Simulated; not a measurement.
# Hf3GeO8: the cell at several levels of theory

Aim: relax Hf3GeO8 in the tetragonal host structure with PBE, r2SCAN and PBEsol and see how far the functionals disagree on the cell. This is a trial cell built on a prototype, not taken from a measured structure, and it needn't be the compound's ground state.

Code: an electronic-structure code. PAW datasets, plane waves, zero pressure. The calculation is spin-unpolarised, and the structure need not be a phase that has been made.

## (1) The structure to begin with

This is the cell as the run starts from it, not yet at rest; its lengths are not the crystal's.

The symmetry is Pmm2 (No. 25, orthorhombic); a = 3.425 Å, b = 6.849 Å, c = 4.978 Å in the conventional setting, 9.73 Å³ an atom. Around Hf lie 4 O at 1.97 Å; around O lie 1 Hf at 1.97 Å and 1 Ge at 1.97 Å; around O lie 2 Hf at 1.97 Å.

Coordinates:

```
CELL_PARAMETERS angstrom
3.42459 0.00000 0.00000
0.00000 6.84919 0.00000
0.00000 0.00000 4.97792
ATOMIC_POSITIONS crystal
Hf 0.50000 0.00000 0.50000
Hf 0.00000 0.75000 0.00000
O 0.50000 0.75000 0.30279
O 0.00000 0.00000 0.19721
O 0.00000 0.00000 0.69721
O 0.50000 0.75000 0.80279
Ge 0.50000 0.50000 0.50000
Hf 0.00000 0.25000 0.00000
O 0.50000 0.25000 0.30279
O 0.00000 0.50000 0.19721
O 0.00000 0.50000 0.69721
O 0.50000 0.25000 0.80279
```

## (2) Relaxing with PBE

Contents of input.yaml:

```yaml
crystal:
  lattice:
    - [3.42459361, 0.0, 0.0]
    - [0.0, 6.84918721, 0.0]
    - [0.0, 0.0, 4.97791641]
  atoms:
    - { symbol: Hf, position: [0.5, 0.0, 0.5] }
    - { symbol: Hf, position: [0.0, 0.75, 0.0] }
    - { symbol: O, position: [0.5, 0.75, 0.30279212] }
    - { symbol: O, position: [0.0, 0.0, 0.19720788] }
    - { symbol: O, position: [0.0, 0.0, 0.69720788] }
    - { symbol: O, position: [0.5, 0.75, 0.80279212] }
    - { symbol: Ge, position: [0.5, 0.5, 0.5] }
    - { symbol: Hf, position: [0.0, 0.25, 0.0] }
    - { symbol: O, position: [0.5, 0.25, 0.30279212] }
    - { symbol: O, position: [0.0, 0.5, 0.19720788] }
    - { symbol: O, position: [0.0, 0.5, 0.69720788] }
    - { symbol: O, position: [0.5, 0.25, 0.80279212] }
kpoints:
  mp_grid: { grid: [6, 4, 6] }
hamiltonian:
  xc: pbe
scf:
  occupations: { method: fermi_dirac, width: 0.02 }
relax:
  f_tol: 0.005
  cell: {}
```

The log of the run:

```text
Engine: dft, x86_64-unknown-linux-gnu
Pseudopotentials: kind: paw
Pseudopotential: Hf, paw, valence charge 26, recommended cutoff 420 eV (normal), Hf.paw
Pseudopotential: O, paw, valence charge 6, recommended cutoff 420 eV (normal), O.paw
Pseudopotential: Ge, paw, valence charge 14, recommended cutoff 420 eV (normal), Ge.paw
Functional definition: PBE
  parameter kappa = 0.804
  parameter beta = 0.06672455060314922
  exchange = pbe_x(kappa = kappa, mu = beta*pi^2/3)
  correlation = pbe_c(beta = beta)
Crystal: 12 atoms, lattice volume = 116.760 Å³
Basis set: ecut = 420 eV, 2277 PW (Γ), exchange–correlation on 48×96×72 points (8 copies of the dense FFT grid, shifted against one another)
Bands: 84, of which v1, the nominal top of the filled ones, is band 70 counted from 1 (69 counted from 0)
Symmetry: 4 space group operations
Space group: Pmm2 (ITA 25), of the structure as read, at distance tolerance 4.9e-5 Å
k-points: 48 of 144 (time reversal used)
Non-local potential: Hf, projectors of the file, l = 0: 3, l = 1: 2, l = 2: 2, l = 3: 3
Non-local potential: O, projectors of the file, l = 0: 2, l = 1: 2, l = 2: 1
Non-local potential: Ge, projectors of the file, l = 0: 2, l = 1: 2, l = 2: 3, l = 3: 1
PAW form: soft (Blöchl's): semilocal exchange-correlation on the pseudo side does not see the compensation charge
PAW one-centre angular grid: Hf, 590 points (default); XC on 64 Gauss nodes
PAW one-centre angular grid: O, 110 points (default); XC on 64 Gauss nodes
PAW one-centre angular grid: Ge, 590 points (default); XC on 64 Gauss nodes
Initial density: superposition of atomic densities (neutral atoms: chi_scale 0, normalization atom), corrected by the library's trained network
Initial wavefunctions: pseudopotential atomic-orbital guess
Functional: x = pbe(κ = 0.804, μ = 0.2195149727645171), c = pbe(β = 0.06672455060314922)
SCF iter   1: F=—  HF=-56010.755786 eV  |F-HF|=—  |Δ(HF+E_count)|=         —  Δρ=5.68e-3  dr2=3.25e-2  ethr=1.77e-3  ⟨swp⟩=6.0  Hψ=12900  notcnv=0  defer=177
preconditioner: auto → Resta (q_TF=auto, 2.812 Å⁻¹)  ε∞=5.4  [insulator: Δε(μ)=2.032 eV  Ē_g=19.039 eV  σ=0.020 eV  W_gap=1.00  n_scr=44 (ndim 8)  ℏωp=39.8 eV  f_vac=0.042  D(μ)=0.00/eV (n_scr^D=0)  ε∞_Penn≈5.4]
SCF iter   2: F=—  HF=-56010.749951 eV  |F-HF|=—  |Δ(HF+E_count)|=   5.83e-3  Δρ=2.94e-3  dr2=6.18e-3  ethr=2.32e-5  ⟨swp⟩=2.0  Hψ=7425  notcnv=0  defer=336
SCF iter   3: F=—  HF=-56010.750120 eV  |F-HF|=—  |Δ(HF+E_count)|=   1.68e-4  Δρ=1.18e-3  dr2=1.84e-3  ethr=4.42e-6  ⟨swp⟩=2.0  Hψ=5605  notcnv=0  defer=336
SCF iter   4: F=—  HF=-56010.750314 eV  |F-HF|=—  |Δ(HF+E_count)|=   1.95e-4  Δρ=3.05e-4  dr2=1.03e-4  ethr=1.31e-6  ⟨swp⟩=2.0  Hψ=5919  notcnv=0  defer=336
SCF iter   5: F=—  HF=-56010.749265 eV  |F-HF|=—  |Δ(HF+E_count)|=   1.05e-3  Δρ=1.63e-4  dr2=2.99e-5  ethr=7.39e-8  ⟨swp⟩=2.0  Hψ=6480  notcnv=0  defer=336
SCF iter   6: F=—  HF=-56010.749477 eV  |F-HF|=—  |Δ(HF+E_count)|=   2.12e-4  Δρ=4.81e-5  dr2=2.79e-6  ethr=2.13e-8  ⟨swp⟩=2.0  Hψ=6480  notcnv=0  defer=336
SCF iter   7: F=—  HF=-56010.749478 eV  |F-HF|=—  |Δ(HF+E_count)|=   6.57e-7  Δρ=2.31e-5  dr2=5.51e-7  ethr=1.99e-9  ⟨swp⟩=2.0  Hψ=6344  notcnv=0  defer=336
SCF iter   8: F=-56010.749478 eV  HF=-56010.749478 eV  |F-HF|=2.17e-9  |Δ(HF+E_count)|=   2.09e-7  Δρ=9.30e-6  dr2=9.46e-8  ethr=7.14e-11  ⟨swp⟩=3.1  Hψ=17029  notcnv=0
SCF 1 converged in 8 iterations: F = -56010.749478 eV  dr2 = 9.46e-8
relax step   1: F+E_penalty+E_count = -56010.74947792 eV  Δ(F+E_penalty+E_count) = +0.000e0 eV  max|allowed force component| = 2.942e0 eV/Å  Δτ_max = 0.0000 Å  P = +36.045 GPa  Ω = 116.760 Å³  (8 SCF iters, dr2 threshold 1.00e-7 eV, accepted)
[... from here on, the SCF cycles and remarks between the steps are left out ...]
relax step   2: F+E_penalty+E_count = -56012.57864743 eV  Δ(F+E_penalty+E_count) = -1.829e0 eV  max|allowed force component| = 1.304e0 eV/Å  Δτ_max = 0.1250 Å  P = +0.284 GPa  Ω = 130.498 Å³  energy of the carried Pulay correction = -7.001e-2 eV  (10 SCF iters, dr2 threshold 1.20e-6 eV, accepted)
relax step   3: F+E_penalty+E_count = -56012.73186894 eV  Δ(F+E_penalty+E_count) = -1.532e-1 eV  max|allowed force component| = 8.772e-1 eV/Å  Δτ_max = 0.0773 Å  P = -1.456 GPa  Ω = 132.034 Å³  energy of the carried Pulay correction = -7.736e-2 eV  (7 SCF iters, dr2 threshold 1.20e-6 eV, accepted)
relax step   4: F+E_penalty+E_count = -56012.76779760 eV  Δ(F+E_penalty+E_count) = -3.593e-2 eV  max|allowed force component| = 1.802e0 eV/Å  Δτ_max = 0.1905 Å  P = +1.758 GPa  Ω = 133.205 Å³  energy of the carried Pulay correction = -8.290e-2 eV  (8 SCF iters, dr2 threshold 1.20e-6 eV, accepted)
relax step   5: F+E_penalty+E_count = -56012.86946795 eV  Δ(F+E_penalty+E_count) = -1.017e-1 eV  max|allowed force component| = 9.327e-1 eV/Å  Δτ_max = 0.0993 Å  P = +1.129 GPa  Ω = 133.007 Å³  energy of the carried Pulay correction = -8.197e-2 eV  (8 SCF iters, dr2 threshold 1.20e-6 eV, accepted)
relax step   6: F+E_penalty+E_count = -56012.90647993 eV  Δ(F+E_penalty+E_count) = -3.701e-2 eV  max|allowed force component| = 2.662e-1 eV/Å  Δτ_max = 0.0495 Å  P = -0.801 GPa  Ω = 133.689 Å³  energy of the carried Pulay correction = -8.518e-2 eV  (7 SCF iters, dr2 threshold 1.20e-6 eV, accepted)
relax step   7: F+E_penalty+E_count = -56012.92072940 eV  Δ(F+E_penalty+E_count) = -1.425e-2 eV  max|allowed force component| = 3.861e-2 eV/Å  Δτ_max = 0.0326 Å  P = +0.123 GPa  Ω = 133.477 Å³  energy of the carried Pulay correction = -8.418e-2 eV  (6 SCF iters, dr2 threshold 1.20e-6 eV, accepted)
relax step   8: F+E_penalty+E_count = -56012.92084458 eV  Δ(F+E_penalty+E_count) = -1.152e-4 eV  max|allowed force component| = 2.390e-2 eV/Å  Δτ_max = 0.0063 Å  P = +0.039 GPa  Ω = 133.579 Å³  energy of the carried Pulay correction = -8.466e-2 eV  (5 SCF iters, dr2 threshold 1.71e-7 eV, accepted)
relax step   9: F+E_penalty+E_count = -56012.92091922 eV  Δ(F+E_penalty+E_count) = -7.464e-5 eV  max|allowed force component| = 1.865e-2 eV/Å  Δτ_max = 0.0071 Å  P = +0.021 GPa  Ω = 133.618 Å³  energy of the carried Pulay correction = -8.484e-2 eV  (7 SCF iters, dr2 threshold 3.84e-8 eV, accepted)
relax step  10: F+E_penalty+E_count = -56012.92084082 eV  Δ(F+E_penalty+E_count) = +7.840e-5 eV  max|allowed force component| = 3.831e-3 eV/Å  Δτ_max = 0.0023 Å  P = -0.005 GPa  Ω = 133.648 Å³  energy of the carried Pulay correction = -8.498e-2 eV  (6 SCF iters, dr2 threshold 2.17e-8 eV, accepted)
relax step  11: F+E_penalty+E_count = -56013.10912704 eV  Δ(F+E_penalty+E_count) = -1.883e-1 eV  max|allowed force component| = 9.495e-3 eV/Å  Δτ_max = 0.0000 Å  P = +2.033 GPa  Ω = 133.648 Å³  stress off target by 2.77e0 GPa  SCF on the basis re-selected at this cell (its energy is not comparable with the rows above)  (10 SCF iters)
relax step  12: F+E_penalty+E_count = -56013.11302280 eV  Δ(F+E_penalty+E_count) = -3.896e-3 eV  max|allowed force component| = 6.127e-2 eV/Å  Δτ_max = 0.0188 Å  P = -0.266 GPa  Ω = 135.483 Å³  energy of the carried Pulay correction = -9.195e-3 eV  (7 SCF iters, dr2 threshold 1.20e-6 eV, accepted)
relax step  13: F+E_penalty+E_count = -56013.11280803 eV  Δ(F+E_penalty+E_count) = +2.148e-4 eV  max|allowed force component| = 4.558e-2 eV/Å  Δτ_max = 0.0146 Å  P = +0.018 GPa  Ω = 135.693 Å³  energy of the carried Pulay correction = -1.032e-2 eV  (6 SCF iters, dr2 threshold 7.73e-7 eV, accepted)
relax step  14: F+E_penalty+E_count = -56013.11390109 eV  Δ(F+E_penalty+E_count) = -1.093e-3 eV  max|allowed force component| = 1.996e-2 eV/Å  Δτ_max = 0.0054 Å  P = +0.032 GPa  Ω = 135.556 Å³  energy of the carried Pulay correction = -9.593e-3 eV  (6 SCF iters, dr2 threshold 1.30e-7 eV, accepted)
relax step  15: F+E_penalty+E_count = -56013.11387420 eV  Δ(F+E_penalty+E_count) = +2.689e-5 eV  max|allowed force component| = 1.218e-2 eV/Å  Δτ_max = 0.0025 Å  P = +0.001 GPa  Ω = 135.573 Å³  energy of the carried Pulay correction = -9.676e-3 eV  (6 SCF iters, dr2 threshold 3.70e-8 eV, accepted)
relax step  16: F+E_penalty+E_count = -56013.11388572 eV  Δ(F+E_penalty+E_count) = -1.153e-5 eV  max|allowed force component| = 6.761e-3 eV/Å  Δτ_max = 0.0009 Å  P = -0.005 GPa  Ω = 135.574 Å³  energy of the carried Pulay correction = -9.682e-3 eV  (6 SCF iters, dr2 threshold 9.27e-9 eV, accepted)
relax step  17: F+E_penalty+E_count = -56013.11390949 eV  Δ(F+E_penalty+E_count) = -2.377e-5 eV  max|allowed force component| = 1.754e-3 eV/Å  Δτ_max = 0.0008 Å  P = +0.004 GPa  Ω = 135.570 Å³  energy of the carried Pulay correction = -9.662e-3 eV  (6 SCF iters, dr2 threshold 2.86e-9 eV, accepted)
relax step  18: F+E_penalty+E_count = -56013.12392725 eV  Δ(F+E_penalty+E_count) = -1.002e-2 eV  max|allowed force component| = 1.536e-3 eV/Å  Δτ_max = 0.0000 Å  P = +0.029 GPa  Ω = 135.570 Å³  stress off target by 9.15e-2 GPa  SCF on the basis re-selected at this cell (its energy is not comparable with the rows above)  (7 SCF iters)
relax step  19: F+E_penalty+E_count = -56013.12375877 eV  Δ(F+E_penalty+E_count) = +1.685e-4 eV  max|allowed force component| = 2.027e-3 eV/Å  Δτ_max = 0.0004 Å  P = -0.004 GPa  Ω = 135.609 Å³  energy of the carried Pulay correction = -1.842e-4 eV  (5 SCF iters, dr2 threshold 2.09e-8 eV, accepted)
relax step  20: F+E_penalty+E_count = -56013.12387778 eV  Δ(F+E_penalty+E_count) = -1.190e-4 eV  max|allowed force component| = 2.038e-3 eV/Å  Δτ_max = 0.0000 Å  P = -0.003 GPa  Ω = 135.609 Å³  stress off target by 5.44e-3 GPa  SCF on the basis re-selected at this cell (its energy is not comparable with the rows above)  (6 SCF iters)
basis re-selected at this cell: Δ(F+E_penalty+E_count) = -1.190e-4 eV, ΔP = +0.000 GPa vs the last step (what re-selecting the basis moved, of the pressure what is left beyond the Pulay correction that the steps carried, after the strain that the cell walked since its last selection, with what the two solves' SCF thresholds leave and, on support functions, any second-order correction that the steps lacked; it is no measure of the basis error at this ecutwfc). This SCF's stress stands 5.44e-3 GPa from its target on what of the cell is left free (relax.cell.stress_tol is 5.00e-2 GPa) and its largest allowed force component is 2.04e-3 eV/Å (relax.f_tol is 5.00e-3 eV/Å): within both
SCF converged after 6 iterations
Free energy (F): -56013.123878 eV
Harris-Foulkes:  -56013.123878 eV  (|F-HF|=0.00e0)
Internal energy: -56013.123878 eV  (E = F + TS)
E sigma→0 (E₀):  -56013.123878 eV
Fermi energy:    13.791461 eV
--- Per-component energies (eV) ---
  E_band       = -160.994764
  E_kinetic    = 2775.352463
  E_local      = -21465.919538  (includes V_loc(G=0)·N_el)
  E_nonlocal   = -2921.553329
  E_hartree    = 9698.908329
  E_xc         = -1564.009269
  E_vxc        = -1614.366416  (∫ρ·V_xc dr)
  E_paw        = -24071.343103  (= ΣΔE_a)
  E_vpaw       = 3667.654919  (= ΣTr[D̂ρ^β])
  E_aug_tail   = 0.020127  (compensation charges beyond the density's cutoff)
  E_ewald      = -18464.579557
  E_smearing   = -0.000000  (= −TS)
  E_closure    = 0.000000  (closes the sum)
  Σ components = -56013.123878   (vs F -56013.123878, Δ=0.00e0)
--- Forces (eV/Å), atoms counted from 1 ---
  atom   1  Hf     0.00000000    -0.00000000    -0.00055901
  atom   2  Hf     0.00000000    -0.00163422     0.00203744
  atom   3  O      0.00000000    -0.00015376     0.00028258
  atom   4  O      0.00000000     0.00000000     0.00043501
  atom   5  O      0.00000000     0.00000000    -0.00121229
  atom   6  O     -0.00000000     0.00039789     0.00002695
  atom   7  Ge     0.00000000    -0.00000000    -0.00198123
  atom   8  Hf     0.00000000     0.00163422     0.00203744
  atom   9  O      0.00000000     0.00015376     0.00028258
  atom  10  O      0.00000000     0.00000000    -0.00178489
  atom  11  O     -0.00000000    -0.00000000     0.00040685
  atom  12  O     -0.00000000    -0.00039789     0.00002695
  max |Σ_I F_I| component: 1.61e-6 eV/Å
--- Stress (GPa, compression-positive) ---
       -0.000089       0.000000       0.000000
        0.000000      -0.005436       0.000000
        0.000000       0.000000      -0.004886
  P = ⅓ Tr σ = -0.0035 GPa (-0.035 kbar)
--- Band table (eV; the first three rows and the last of 48) ---
  k-point 0: bands = ["-47.9358", "-47.3902", "-47.3843", "-16.7789", "-16.6353", "-16.5471", "-16.4078", "-16.2309", "-16.2183", "-16.0642", "-16.0637", "-16.0511", "-11.3571", "-11.3434", "-11.3237", "-11.3073", "-11.1484", "-5.6607", "-4.4491", "-4.3496", "-3.7352", "-3.6119", "-3.5611", "-3.4721", "-3.0289", "2.1721", "2.1757", "2.1770", "2.2021", "2.2027", "2.2242", "2.2527", "2.7227", "2.7410", "2.7420", "2.7445", "2.7451", "2.7588", "2.7690", "2.7696", "2.7716", "2.7801", "2.7837", "2.8010", "2.8014", "2.8626", "6.3410", "7.5066", "7.8888", "8.1531", "8.4065", "8.6378", "8.9362", "9.1514", "9.2751", "9.7943", "9.9465", "10.3554", "10.5091", "10.9803", "11.2222", "11.2308", "11.3843", "11.4935", "11.5313", "11.9547", "12.0528", "12.5378", "12.6073", "12.7713", "14.7569", "17.7899", "17.8057", "18.1624", "18.5353", "18.6119", "18.9287", "18.9976", "19.8084", "20.3581", "20.5605", "20.8686", "21.0836", "21.7758"]
[... 3 lines left out ...]
--- Relaxed structure (17 steps of the walk, 17 accepted, 3 SCFs on fresh bases) ---
  F+E_penalty+E_count = -56013.12387778 eV   max|allowed force component| = 2.038e-3 eV/Å   (the final SCF, on the basis selected at the relaxed cell)
  cell:  # Å, volume = 135.6087 Å³
    - [3.536657248821753, -1.3489564338081483e-17, -1.1284624149723671e-32]
    - [-2.6979128636772708e-17, 7.1110727073851265, 6.34232985665348e-33]
    - [-1.640308957289439e-32, 4.609537876986764e-33, 5.392117721028725]
  atoms:
    - { symbol: Hf, position: [0.5, -1.2004149138568672e-19, 0.5174726114774169] }
    - { symbol: Hf, position: [-4.905693561285763e-19, 0.7544186559453713, 0.001499334587004861] }
    - { symbol: O, position: [0.5, 0.7320912559566162, 0.3309515119476668] }
    - { symbol: O, position: [1.3213809566440028e-34, -1.2004149138568766e-19, 0.21275666950652347] }
    - { symbol: O, position: [-4.760585662051469e-33, -1.2004149138568675e-19, 0.701931721387232] }
    - { symbol: O, position: [0.5, 0.7632550488694934, 0.8205245202916512] }
    - { symbol: Ge, position: [0.5, 0.4999999999999999, 0.4799282832736493] }
    - { symbol: Hf, position: [4.905693561285771e-19, 0.24558134405462853, 0.001499334587004861] }
    - { symbol: O, position: [0.5, 0.2679087440433835, 0.3309515119476668] }
    - { symbol: O, position: [7.589174644292064e-33, 0.4999999999999999, 0.14140231041587425] }
    - { symbol: O, position: [-3.192056079726813e-33, 0.4999999999999999, 0.6405576702866579] }
    - { symbol: O, position: [0.5, 0.23674495113050653, 0.8205245202916512] }
```

Wall time 49 s (1 × NVIDIA H100 80GB HBM3 with 2 threads of AMD EPYC 7R13 (Zen 3), shared host); peak host memory 1.3 GiB.

The steps:

| step | energy change (meV/atom) | largest force (eV/Å) | pressure (GPa) | volume (Å³/atom) |
| --- | --- | --- | --- | --- |
| 1 | 0.0 | 2.9416 | 36.05 | 9.730 |
| 2 | -152.4 | 1.3040 | 0.28 | 10.875 |
| 3 | -165.2 | 0.8772 | -1.46 | 11.003 |
| 4 | -168.2 | 1.8019 | 1.76 | 11.100 |
| 5 | -176.7 | 0.9327 | 1.13 | 11.084 |
| 6 | -179.8 | 0.2662 | -0.80 | 11.141 |
| 7 | -180.9 | 0.0386 | 0.12 | 11.123 |
| 8 | -180.9 | 0.0239 | 0.04 | 11.132 |
| 9 | -181.0 | 0.0186 | 0.02 | 11.135 |
| 10 | -180.9 | 0.0038 | -0.01 | 11.137 |
| 11 | -196.6 | 0.0095 | 2.03 | 11.137 |
| 12 | -197.0 | 0.0613 | -0.27 | 11.290 |
| 13 | -196.9 | 0.0456 | 0.02 | 11.308 |
| 14 | -197.0 | 0.0200 | 0.03 | 11.296 |
| 15 | -197.0 | 0.0122 | 0.00 | 11.298 |
| 16 | -197.0 | 0.0068 | 0.00 | 11.298 |
| 17 | -197.0 | 0.0018 | 0.00 | 11.297 |
| 18 | -197.9 | 0.0015 | 0.03 | 11.297 |
| 19 | -197.9 | 0.0020 | 0.00 | 11.301 |
| 20 | -197.9 | 0.0020 | 0.00 | 11.301 |

Steps 11, 18 solve the same cell on a plane-wave basis chosen anew, so the energy can jump there without a move.

The table lists every geometry solved, with passes on a fresh basis, whose energies don't compare exactly with the rows above.

|  | before | after | change |
| --- | --- | --- | --- |
| a (Å) | 3.425 | 3.537 | +3.27 % |
| b (Å) | 6.849 | 7.111 | +3.82 % |
| c (Å) | 4.978 | 5.392 | +8.32 % |
| volume (Å³/atom) | 9.730 | 11.301 | +16.14 % |
| shortest distance (Å) | 1.974 | 1.836 | -7.00 % |
| space group | Pmm2 | Pmm2 | same |

(Continued in part 2 of 3.)
